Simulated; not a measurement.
# CH5AlN2, SMILES C=[N][AlH][NH2]: a rigid torsion scan

Run with an electronic-structure code, Python API.

Script `torsion.py`:
```python
'''Rigid torsion scan of CH5AlN2.'''

import dft as az
from ase import Atoms

atoms = Atoms(['C', 'N', 'Al', 'N', 'H', 'H', 'H', 'H', 'H'], positions=[
    [-0.1372, 1.6134, -0.6201],
    [0.9003, 0.9781, -0.6044],
    [0.9527, -0.7889, 0.0755],
    [-0.5179, -1.6113, 0.7723],
    [-1.1157, 1.2372, -0.275],
    [-0.1816, 2.68, -1.038],
    [2.3992, -1.5794, 0.1009],
    [-1.2588, -1.5938, -0.0009],
    [-0.9525, -0.9817, 1.5727],
])

# relax first, so that the scan starts from a minimum
first = (
    az.Crystal.molecule_from_ase(atoms).calculation()
    .basis(gaussian='6-31G*')
    .functional('pbe0')
    .relax(force_tolerance=0.02, max_steps=80)
)
atoms.positions = first.run(threads=1, pin='off').report['positions_ang']

start = atoms.get_dihedral(1, 2, 3, 7)
energies = {}
for turn in range(0, 360, 30):
    turned = atoms.copy()
    turned.set_dihedral(1, 2, 3, 7, start + turn, indices=[3, 7, 8])
    job = az.Crystal.molecule_from_ase(turned).calculation()
    job = job.basis(gaussian='6-31G*').correlation('MP2')
    energies[round((start + turn) % 360)] = job.run(threads=1, pin='off').report['free_energy_ev']
floor = min(energies.values())
print('dihedral N1-Al2-N3-H7 (deg)   E - E(min) (kJ/mol)')
for angle, e in sorted(energies.items()):
    print(f'{angle:8d} {96.485332 * (e - floor):14.3f}  ' + '#' * int(30 * (e - floor) / max(max(energies.values()) - floor, 1e-9)))
```

`python torsion.py` gives:
```text
dihedral N1-Al2-N3-H7 (deg)   E - E(min) (kJ/mol)
      30          7.318  #######
      60         22.599  ######################
      90         30.647  ##############################
     120         22.669  ######################
     150          7.448  #######
     180          0.200
     210          7.507  #######
     240         22.733  ######################
     270         30.636  #############################
     300         22.512  ######################
     330          7.243  #######
     360          0.000
```

Caveats:
- The scan is rigid and the energies are electronic, in a modest basis. With rigid groups the curve can differ much from the relaxed path, the start wasn't checked as a minimum of this torsion, and equivalent turns needn't return to the same energy.
- The start is relaxed with a density functional and scanned with the wavefunction method, so it isn't exactly that method's minimum.
- Wall time of the script: 110 s on 1 thread of Arm Neoverse V1, with other jobs on the host, peak memory 0.22 GiB.
